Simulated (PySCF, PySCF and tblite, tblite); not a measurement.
# C₇H₇NO: conformers and averaged spectra, part 2 of 2

PySCF and tblite. Atoms count from 0. The steps go on from the part before.

### Step 7. The ensemble: properties at B97-2/pcSseg-1 in acetonitrile

Job settings and geometry (Å):

```
{"job": {"study": "conf", "smiles": "N#CCC1=CCC=CO1", "search": {"seed": 735, "n_embed": 60, "ff_keep": 14, "window": 2.0, "nmax": 9, "temps": [180, 200, 220, 298.15, 400], "t_ref": 298.15, "order": 0.001, "w0": 50.0}, "level": {"nmr": {"xc": "B97-2", "basis": "pcSseg-1", "solvent": "acetonitrile"}, "sp": {"xc": "B3LYP", "basis": "def2-SVP", "solvent": "acetonitrile"}}, "kind": "conf"}, "charge": 0, "multiplicity": 1}
N      3.631536     1.174385     0.136647
C      2.882482     0.328152    -0.032257
C      1.958895    -0.753255    -0.250521
C      0.517429    -0.359494    -0.037345
C      0.087923     0.843668     0.315200
C     -1.367677     1.163369     0.509604
C     -2.189099    -0.065428     0.242864
C     -1.642817    -1.218147    -0.105132
O     -0.303936    -1.439817    -0.263521
H      2.081942    -1.121600    -1.275231
H      2.210103    -1.575301     0.429187
H      0.798684     1.639124     0.473230
H     -1.668762     1.976654    -0.163685
H     -1.541605     1.523888     1.531937
H     -3.259113     0.011535     0.342742
H     -2.203584    -2.118787    -0.304184
```

Standard output:

```text
conformer  sym    E(xTB)   E(DFT)   G(298.15 K)  weight  dipole/D
    1     Cs      0.000    0.000    0.000   0.9121    4.076
    2     C1      0.053    1.425    1.386   0.0879    4.868

mean shielding (ppm) by class
class atoms           180 K      200 K      220 K   298.15 K      400 K
  0 N  0            -12.391    -12.297    -12.187    -11.669    -10.981
  1 C  1              63.24     63.219     63.193     63.074     62.916
  2 C  2            163.477    163.476    163.475    163.469    163.461
  3 C  3             38.475     38.474     38.474     38.473     38.471
  4 C  4              82.47     82.429      82.38      82.15     81.846
  5 C  5            160.755     160.75    160.744    160.715    160.678
  6 C  6             80.807     80.806     80.804     80.795     80.784
  7 C  7             41.275     41.272     41.269     41.254     41.234
  8 O  8             174.65    174.602    174.545    174.278    173.923
  9 H  9,10          28.402     28.403     28.405     28.412     28.423
 10 H  11            26.428     26.429     26.431     26.437     26.446
 11 H  12,13         28.621     28.621     28.621     28.621     28.622
 12 H  14            26.704     26.704     26.704     26.706     26.708
 13 H  15            25.212     25.213     25.213     25.213     25.214
```

Run time: 2.9 min. Hardware: 1 thread of AMD EPYC, shared host. This counts the runs that the step sums up.

The search (ETKDG and KDG, MMFF94s, GFN2-xTB) embedded 60 structures, kept 2 distinct ones after the force field and 2 after xTB; 2 were carried on (window 2.0 kcal/mol at the search's own energies). Energies: B3LYP/def2-SVP in acetonitrile with D3(BJ).

The conformers at 298 K:

```
no.  group  mirror pair  ΔE xTB  ΔE DFT    ΔG  weight (%)  μ (D)  C1–C2–C3–O8 (°)     A, B, C (GHz)
  1     Cs           no    0.00    0.00  0.00        91.2   4.08              180  4.15, 1.06, 0.85
  2     C1          yes    0.05    1.43  1.39         8.8   4.87               95  3.63, 1.07, 0.97
```

Energies in kcal/mol. ΔG holds xTB vibrations and rotation, symmetry numbers and mirror pairs.

Weights (%) by temperature:

```
no.  180 K  200 K  220 K  298 K  400 K
  1   98.2   97.3   96.3   91.2   84.5
  2    1.8    2.7    3.7    8.8   15.5
```

How the weights hang on the way they are made:

```
                                  scheme    1    2  mean μ (D)
                         DFT free energy   91    9        4.15
            DFT energy, symmetry counted   85   15        4.20
                        DFT energy alone   92    8        4.14
            xTB energy, symmetry counted   35   65        4.59
                         xTB free energy   51   49        4.47
                   lowest conformer only  100    0        4.08
                           equal weights   50   50        4.47
conformers found from three starts alone    0  100        4.87
```

Shifts against references run at the same level (13C TMS 187.1, 1H TMS 31.80 ppm of shielding), by class of atoms, at 298 K:

```
   atoms                                                  environment      no. 1      no. 2    average
      C3                                 alkene carbon bearing oxygen      148.6      148.7      148.6
      C7                                 alkene carbon bearing oxygen      145.8      146.1      145.8
      C1                                               nitrile carbon      123.8      126.2      124.0
      C6                β carbon of an enol-ether or enamine type C=C      106.3      106.5      106.3
      C4                β carbon of an enol-ether or enamine type C=C      104.5      109.1      104.9
      C5                                              allylic sp3 CH2       26.3       26.9       26.4
      C2                                              allylic sp3 CH2       23.6       23.7       23.6
     H15                  hydrogen on an alkene carbon bearing oxygen       6.59       6.57       6.58
     H11  hydrogen on a β carbon of an enol-ether or enamine type C=C       5.37       5.24       5.36
     H14  hydrogen on a β carbon of an enol-ether or enamine type C=C       5.09       5.06       5.09
 H9, H10                               hydrogen on an allylic sp3 CH2       3.40       3.25       3.39
H12, H13                               hydrogen on an allylic sp3 CH2       3.18       3.17       3.18
      N0                                             nitrile nitrogen  -12.6 (σ)   -2.3 (σ)  -11.7 (σ)
      O8                                                 ether oxygen  174.7 (σ)  169.4 (σ)  174.3 (σ)
```

Effective distances for nuclear Overhauser effects, ⟨r⁻⁶⟩^(−1/6) over all pairs of two classes (Å): H14···H15 2.46; H11···H12 2.57; H12···H14 2.58; H9···H11 3.39.

### Step 8. Shieldings, conformer 1: wB97X-D/pcSseg-1

Job settings and geometry (Å):

```
{"job": {"xc": "wB97X-D", "basis": "pcSseg-1", "grid": 3, "kind": "nmr", "pop": false}, "charge": 0, "multiplicity": 1}
N      3.635138     1.191542     0.140970
C      2.900974     0.327724    -0.033723
C      1.965095    -0.761128    -0.253154
C      0.524274    -0.355168    -0.036917
C      0.093218     0.849030     0.316130
C     -1.369749     1.165125     0.510161
C     -2.193139    -0.069163     0.242079
C     -1.647047    -1.224825    -0.106631
O     -0.301722    -1.428690    -0.260939
H      2.076383    -1.136936    -1.276248
H      2.204053    -1.589174     0.423292
H      0.799599     1.653377     0.477284
H     -1.672574     1.978610    -0.163776
H     -1.545448     1.525162     1.533477
H     -3.267687     0.014655     0.344149
H     -2.208967    -2.131197    -0.306617
```

Standard output:

```text
coarse grid: 14096 points
cycle   1  E = -400.5036729831  dE =  1.850e+00  |g| = 7.043e-01  |ddm| = 3.844e+00
cycle   2  E = -400.4219341061  dE =  8.174e-02  |g| = 9.907e-01  |ddm| = 1.180e+00
cycle   3  E = -400.6164927858  dE = -1.946e-01  |g| = 1.070e-01  |ddm| = 6.773e-01
cycle   4  E = -400.6182283500  dE = -1.736e-03  |g| = 6.325e-02  |ddm| = 1.002e-01
cycle   5  E = -400.6189933399  dE = -7.650e-04  |g| = 1.044e-02  |ddm| = 4.818e-02
cycle   6  E = -400.6190146272  dE = -2.129e-05  |g| = 4.649e-03  |ddm| = 1.329e-02
cycle   7  E = -400.6190194318  dE = -4.805e-06  |g| = 1.190e-03  |ddm| = 4.919e-03
final grid: 195472 points
cycle   8  E = -400.6881432332  dE = -1.934e-04  |g| = 5.542e-03  |ddm| = 5.172e-02
cycle   9  E = -400.6881413992  dE =  1.834e-06  |g| = 6.707e-03  |ddm| = 1.079e-02
cycle  10  E = -400.6881505973  dE = -9.198e-06  |g| = 1.253e-03  |ddm| = 4.788e-03
cycle  11  E = -400.6881509019  dE = -3.046e-07  |g| = 5.006e-04  |ddm| = 1.366e-03
cycle  12  E = -400.6881509597  dE = -5.786e-08  |g| = 1.619e-04  |ddm| = 5.063e-04
cycle  13  E = -400.6881509656  dE = -5.895e-09  |g| = 4.288e-05  |ddm| = 1.633e-04
cycle  14  E = -400.6881509662  dE = -5.456e-10  |g| = 1.392e-05  |ddm| = 7.877e-05
converged SCF energy = -400.6881509662

GIAO shielding tensors (ppm)
atom      isotropic    diamagn.    paramagn.     s11        s22        s33       span
  0 N      -41.487     339.430    -380.917   -219.259   -203.923    298.722    517.981
  1 C       65.084     261.081    -195.996    -50.402    -46.818    292.473    342.876
  2 C      162.692     247.601     -84.910    141.892    163.428    182.754     40.862
  3 C       35.620     255.507    -219.887    -68.671     72.820    102.710    171.381
  4 C       80.654     259.462    -178.808    -13.875     93.653    162.185    176.060
  5 C      161.881     245.126     -83.244    146.549    162.626    176.469     29.920
  6 C       78.470     258.997    -180.527    -23.369     96.578    162.200    185.569
  7 C       37.617     248.188    -210.571    -66.303     74.209    104.944    171.247
  8 O      178.829     399.906    -221.077     68.005    144.253    324.228    256.223
  9 H       28.885      27.116       1.769     24.266     28.269     34.120      9.854
 10 H       28.884      26.772       2.112     24.265     28.267     34.119      9.854
 11 H       26.315      35.605      -9.290     23.017     25.776     30.152      7.135
 12 H       28.806      29.583      -0.777     24.772     26.862     34.783     10.011
 13 H       28.805      29.384      -0.579     24.772     26.858     34.785     10.013
 14 H       26.806      29.665      -2.859     24.973     27.516     27.929      2.955
 15 H       25.220      28.984      -3.764     22.495     25.925     27.240      4.745
```

Wall time 74 s (1 thread of AMD EPYC, shared host); peak memory 1 GiB.

Key values: HOMO -8.33 eV, LUMO 1.63 eV; dipole 3.58 D.

### Step 9. Single-point energy, conformer 1: BLYP/def2-SVP

Changed since step 8:

```diff
@@ -1,2 +1,2 @@
-{"job": {"xc": "wB97X-D", "basis": "pcSseg-1", "grid": 3, "kind": "nmr", "pop": false}, "charge": 0, "multiplicity": 1}
+{"job": {"xc": "BLYP", "basis": "def2-SVP", "kind": "sp"}, "charge": 0, "multiplicity": 1}
 N      3.635138     1.191542     0.140970
```

Standard output:

```text
coarse grid: 14096 points
cycle   1  E = -400.1929245825  dE =  1.213e+00  |g| = 7.585e-01  |ddm| = 4.895e+00
cycle   2  E = -399.7176289774  dE =  4.753e-01  |g| = 1.609e+00  |ddm| = 2.657e+00
cycle   3  E = -400.2721347492  dE = -5.545e-01  |g| = 4.901e-01  |ddm| = 1.892e+00
cycle   4  E = -400.3266419266  dE = -5.451e-02  |g| = 1.128e-01  |ddm| = 4.673e-01
cycle   5  E = -400.3288840102  dE = -2.242e-03  |g| = 4.243e-02  |ddm| = 1.347e-01
cycle   6  E = -400.3292505028  dE = -3.665e-04  |g| = 1.098e-02  |ddm| = 5.078e-02
cycle   7  E = -400.3292712509  dE = -2.075e-05  |g| = 5.533e-03  |ddm| = 1.607e-02
cycle   8  E = -400.3292787296  dE = -7.479e-06  |g| = 1.699e-03  |ddm| = 7.135e-03
final grid: 138264 points
cycle   9  E = -400.4281375310  dE = -5.696e-05  |g| = 8.878e-03  |ddm| = 6.191e-02
cycle  10  E = -400.4280972934  dE =  4.024e-05  |g| = 1.559e-02  |ddm| = 2.493e-02
cycle  11  E = -400.4281543899  dE = -5.710e-05  |g| = 4.048e-03  |ddm| = 1.616e-02
cycle  12  E = -400.4281582522  dE = -3.862e-06  |g| = 1.013e-03  |ddm| = 3.924e-03
cycle  13  E = -400.4281584578  dE = -2.056e-07  |g| = 2.421e-04  |ddm| = 1.028e-03
cycle  14  E = -400.4281584623  dE = -4.455e-09  |g| = 2.079e-04  |ddm| = 4.197e-04
cycle  15  E = -400.4281584728  dE = -1.052e-08  |g| = 3.735e-05  |ddm| = 2.211e-04
cycle  16  E = -400.4281584731  dE = -2.995e-10  |g| = 8.655e-06  |ddm| = 5.180e-05
converged SCF energy = -400.4281584731
```

Run time: 50 s. Hardware: 1 thread of AMD EPYC, shared host; peak memory 0.7 GiB.

In short: HOMO -5.00 eV, LUMO -0.86 eV; dipole 3.27 D.

### Step 10. Shieldings, conformer 2: wB97X-D/pcSseg-1

Job settings and geometry (Å):

```
{"job": {"xc": "wB97X-D", "basis": "pcSseg-1", "grid": 3, "kind": "nmr", "pop": false}, "charge": 0, "multiplicity": 1}
N      3.491253     0.920482     1.064359
C      2.848507     0.366446     0.293105
C      2.010081    -0.345464    -0.664752
C      0.548404    -0.139089    -0.333858
C     -0.150336    -0.891808     0.507783
C     -1.605164    -0.631888     0.816567
C     -2.072051     0.582109     0.053580
C     -1.275340     1.260141    -0.759307
O      0.035276     0.943359    -0.997627
H      2.207775     0.040001    -1.668902
H      2.262720    -1.408765    -0.638125
H      0.320555    -1.731610     1.003546
H     -1.738612    -0.477287     1.896259
H     -2.212585    -1.507644     0.548210
H     -3.099421     0.894330     0.191256
H     -1.578661     2.135632    -1.323503
```

Standard output:

```text
coarse grid: 14096 points
cycle   1  E = -400.4984838617  dE =  1.846e+00  |g| = 7.088e-01  |ddm| = 3.770e+00
cycle   2  E = -400.4149306881  dE =  8.355e-02  |g| = 1.000e+00  |ddm| = 1.163e+00
cycle   3  E = -400.6132248072  dE = -1.983e-01  |g| = 1.058e-01  |ddm| = 6.594e-01
cycle   4  E = -400.6148984753  dE = -1.674e-03  |g| = 6.456e-02  |ddm| = 1.017e-01
cycle   5  E = -400.6156792082  dE = -7.807e-04  |g| = 1.132e-02  |ddm| = 4.763e-02
cycle   6  E = -400.6157031590  dE = -2.395e-05  |g| = 5.132e-03  |ddm| = 1.355e-02
cycle   7  E = -400.6157091699  dE = -6.011e-06  |g| = 1.202e-03  |ddm| = 5.373e-03
final grid: 195472 points
cycle   8  E = -400.6854797539  dE = -2.362e-04  |g| = 6.033e-03  |ddm| = 5.142e-02
cycle   9  E = -400.6854801482  dE = -3.943e-07  |g| = 6.766e-03  |ddm| = 1.135e-02
cycle  10  E = -400.6854887793  dE = -8.631e-06  |g| = 1.516e-03  |ddm| = 4.803e-03
cycle  11  E = -400.6854892357  dE = -4.564e-07  |g| = 6.220e-04  |ddm| = 1.566e-03
cycle  12  E = -400.6854893245  dE = -8.881e-08  |g| = 2.052e-04  |ddm| = 6.099e-04
cycle  13  E = -400.6854893333  dE = -8.850e-09  |g| = 5.667e-05  |ddm| = 1.892e-04
cycle  14  E = -400.6854893344  dE = -1.106e-09  |g| = 1.852e-05  |ddm| = 1.121e-04
cycle  15  E = -400.6854893346  dE = -1.353e-10  |g| = 7.797e-06  |ddm| = 3.659e-05
converged SCF energy = -400.6854893346

GIAO shielding tensors (ppm)
atom      isotropic    diamagn.    paramagn.     s11        s22        s33       span
  0 N      -33.519     339.123    -372.642   -207.780   -191.621    298.843    506.623
  1 C       63.599     259.943    -196.344    -54.246    -47.852    292.895    347.141
  2 C      161.929     246.989     -85.060    150.449    155.668    179.672     29.222
  3 C       33.992     255.074    -221.082    -72.572     71.865    102.683    175.255
  4 C       78.322     259.254    -180.932    -16.477     96.599    154.844    171.320
  5 C      161.652     245.157     -83.505    146.875    162.382    175.699     28.823
  6 C       78.965     259.244    -180.278    -22.744     97.229    162.410    185.154
  7 C       37.092     248.677    -211.585    -66.775     73.113    104.938    171.713
  8 O      171.924     400.230    -228.306     66.856    137.042    311.872    245.016
  9 H       29.100      27.228       1.872     25.306     28.054     33.940      8.634
 10 H       28.945      27.631       1.314     25.012     28.023     33.798      8.786
 11 H       26.826      33.725      -6.899     24.258     26.268     29.951      5.693
 12 H       28.829      29.579      -0.749     24.997     26.805     34.686      9.689
 13 H       28.867      29.040      -0.173     24.929     26.781     34.891      9.962
 14 H       26.860      29.919      -3.059     25.092     27.483     28.005      2.912
 15 H       25.207      29.460      -4.253     22.601     25.828     27.192      4.590
```

It took 78 s on 1 thread of AMD EPYC, shared host; peak memory 1 GiB.

In short: HOMO -8.33 eV, LUMO 1.41 eV; dipole 4.28 D.

### Step 11. Single-point energy, conformer 2: BLYP/def2-SVP

Changed since step 10:

```diff
@@ -1,2 +1,2 @@
-{"job": {"xc": "wB97X-D", "basis": "pcSseg-1", "grid": 3, "kind": "nmr", "pop": false}, "charge": 0, "multiplicity": 1}
+{"job": {"xc": "BLYP", "basis": "def2-SVP", "kind": "sp"}, "charge": 0, "multiplicity": 1}
 N      3.491253     0.920482     1.064359
```

Standard output:

```text
coarse grid: 14096 points
cycle   1  E = -400.1877095579  dE =  1.214e+00  |g| = 7.647e-01  |ddm| = 4.731e+00
cycle   2  E = -399.6959519381  dE =  4.918e-01  |g| = 1.637e+00  |ddm| = 2.335e+00
cycle   3  E = -400.2701205075  dE = -5.742e-01  |g| = 4.865e-01  |ddm| = 1.698e+00
cycle   4  E = -400.3236127826  dE = -5.349e-02  |g| = 1.142e-01  |ddm| = 4.427e-01
cycle   5  E = -400.3258675991  dE = -2.255e-03  |g| = 4.513e-02  |ddm| = 1.277e-01
cycle   6  E = -400.3262542908  dE = -3.867e-04  |g| = 1.398e-02  |ddm| = 4.907e-02
cycle   7  E = -400.3262774373  dE = -2.315e-05  |g| = 9.356e-03  |ddm| = 2.226e-02
cycle   8  E = -400.3263014549  dE = -2.402e-05  |g| = 1.308e-03  |ddm| = 1.114e-02
cycle   9  E = -400.3263018862  dE = -4.312e-07  |g| = 3.280e-04  |ddm| = 1.861e-03
final grid: 138264 points
cycle  10  E = -400.4256995933  dE = -5.633e-05  |g| = 8.607e-03  |ddm| = 4.938e-02
cycle  11  E = -400.4256643125  dE =  3.528e-05  |g| = 1.552e-02  |ddm| = 2.199e-02
cycle  12  E = -400.4257131059  dE = -4.879e-05  |g| = 4.247e-03  |ddm| = 1.584e-02
cycle  13  E = -400.4257176700  dE = -4.564e-06  |g| = 7.376e-04  |ddm| = 5.101e-03
cycle  14  E = -400.4257177812  dE = -1.112e-07  |g| = 3.304e-04  |ddm| = 9.052e-04
cycle  15  E = -400.4257177984  dE = -1.718e-08  |g| = 1.942e-04  |ddm| = 3.513e-04
cycle  16  E = -400.4257178066  dE = -8.207e-09  |g| = 4.292e-05  |ddm| = 1.637e-04
cycle  17  E = -400.4257178070  dE = -4.464e-10  |g| = 8.769e-06  |ddm| = 5.121e-05
converged SCF energy = -400.4257178070
```

Run time: 53 s. Hardware: 1 thread of AMD EPYC, shared host; peak memory 0.7 GiB.

Key values: HOMO -5.02 eV, LUMO -1.06 eV; dipole 3.86 D.

### Step 12. Boltzmann average: properties at wB97X-D/pcSseg-1

Job settings and geometry (Å):

```
{"job": {"study": "conf", "smiles": "N#CCC1=CCC=CO1", "search": {"seed": 735, "n_embed": 60, "ff_keep": 14, "window": 2.0, "nmax": 9, "temps": [180, 200, 220, 298.15, 400], "t_ref": 298.15, "order": 0.001, "w0": 50.0}, "level": {"nmr": {"xc": "wB97X-D", "basis": "pcSseg-1", "grid": 3}, "sp": {"xc": "BLYP", "basis": "def2-SVP"}, "alter": {"geometry": "GFN1-xTB"}, "change": "wB97X-D/pcSseg-1; energies BLYP/def2-SVP; grid level 3; GFN1-xTB geometries", "top": 4}, "kind": "conf"}, "charge": 0, "multiplicity": 1}
N      3.635138     1.191542     0.140970
C      2.900974     0.327724    -0.033723
C      1.965095    -0.761128    -0.253154
C      0.524274    -0.355168    -0.036917
C      0.093218     0.849030     0.316130
C     -1.369749     1.165125     0.510161
C     -2.193139    -0.069163     0.242079
C     -1.647047    -1.224825    -0.106631
O     -0.301722    -1.428690    -0.260939
H      2.076383    -1.136936    -1.276248
H      2.204053    -1.589174     0.423292
H      0.799599     1.653377     0.477284
H     -1.672574     1.978610    -0.163776
H     -1.545448     1.525162     1.533477
H     -3.267687     0.014655     0.344149
H     -2.208967    -2.131197    -0.306617
```

Standard output:

```text
conformer  sym    E(xTB)   E(DFT)   G(298.15 K)  weight  dipole/D
    1     Cs      0.000    0.000    0.000   0.9475    3.274
    2     C1      0.053    1.754    1.714   0.0525    3.856

mean shielding (ppm) by class
class atoms           180 K      200 K      220 K   298.15 K      400 K
  0 N  0             -41.43    -41.392    -41.343    -41.069    -40.625
  1 C  1             65.074     65.067     65.058     65.006     64.924
  2 C  2            162.686    162.683    162.678    162.652    162.609
  3 C  3             35.608       35.6      35.59     35.534     35.443
  4 C  4             80.638     80.627     80.612     80.532     80.402
  5 C  5             161.88    161.878    161.877    161.869    161.856
  6 C  6             78.473     78.476     78.479     78.496     78.523
  7 C  7             37.613      37.61     37.607     37.589      37.56
  8 O  8             178.78    178.747    178.704    178.466    178.081
  9 H  9,10          28.885     28.886     28.887     28.891     28.899
 10 H  11            26.319     26.321     26.324     26.342      26.37
 11 H  12,13         28.806     28.806     28.806     28.808      28.81
 12 H  14            26.806     26.807     26.807     26.809     26.812
 13 H  15             25.22      25.22      25.22      25.22     25.219
```

It took 4.3 min on 1 thread of AMD EPYC, shared host. This counts the runs that the step sums up.

Against the first level, at 298 K (shieldings, ppm; largest changes first):

```
  atoms  B97-2/pcSseg-1 in acetonitrile  wB97X-D/pcSseg-1  change
     N0                           -11.7             -41.1   -29.4
     O8                           174.3             178.5    +4.2
     C7                            41.3              37.6    -3.7
     C3                            38.5              35.5    -2.9
     C6                            80.8              78.5    -2.3
     C1                            63.1              65.0    +1.9
     C4                            82.2              80.5    -1.6
     C5                           160.7             161.9    +1.2
     C2                           163.5             162.7    -0.8
H9, H10                           28.41             28.89   +0.48
```

Weights: from B3LYP/def2-SVP in acetonitrile energies 1: 91 %, 2: 9 %; from BLYP/def2-SVP energies 1: 95 %, 2: 5 % (with a dispersion term where the level has one and the same thermal terms, so they don't follow from the SCF energies alone). Times: 2.9 min and 4.3 min.

### Step 13. Results

What follows sums up all 2 parts.

| quantity | value |
| --- | --- |
| conformers | 2; the first in weight is no. 1 (Cs), 91 % at 298 K |
| root-mean-square dipole | 4.15 D |
| averaged 13C shifts (B97-2/pcSseg-1 in acetonitrile) | 148.6, 145.8, 124.0, 106.3, 104.9, 26.4, 23.6 ppm |
| averaged 1H shifts (B97-2/pcSseg-1 in acetonitrile) | 6.58, 5.36, 5.09, 3.39, 3.18 ppm |

In words: Conformer 1 leads with 91 % at 298 K, and its share goes from 98 % at 180 K to 85 % at 400 K. Among conformers over 5 %, C4 differs by 4.5 ppm, while the average moves by 0.6 ppm from 180 to 400 K. Going from B97-2/pcSseg-1 in acetonitrile to wB97X-D/pcSseg-1 moves N0 most, by 29.4 ppm of raw shielding (the geometries differ too); the energies behind both averages, dispersion terms included where typed, rank the same conformer first.
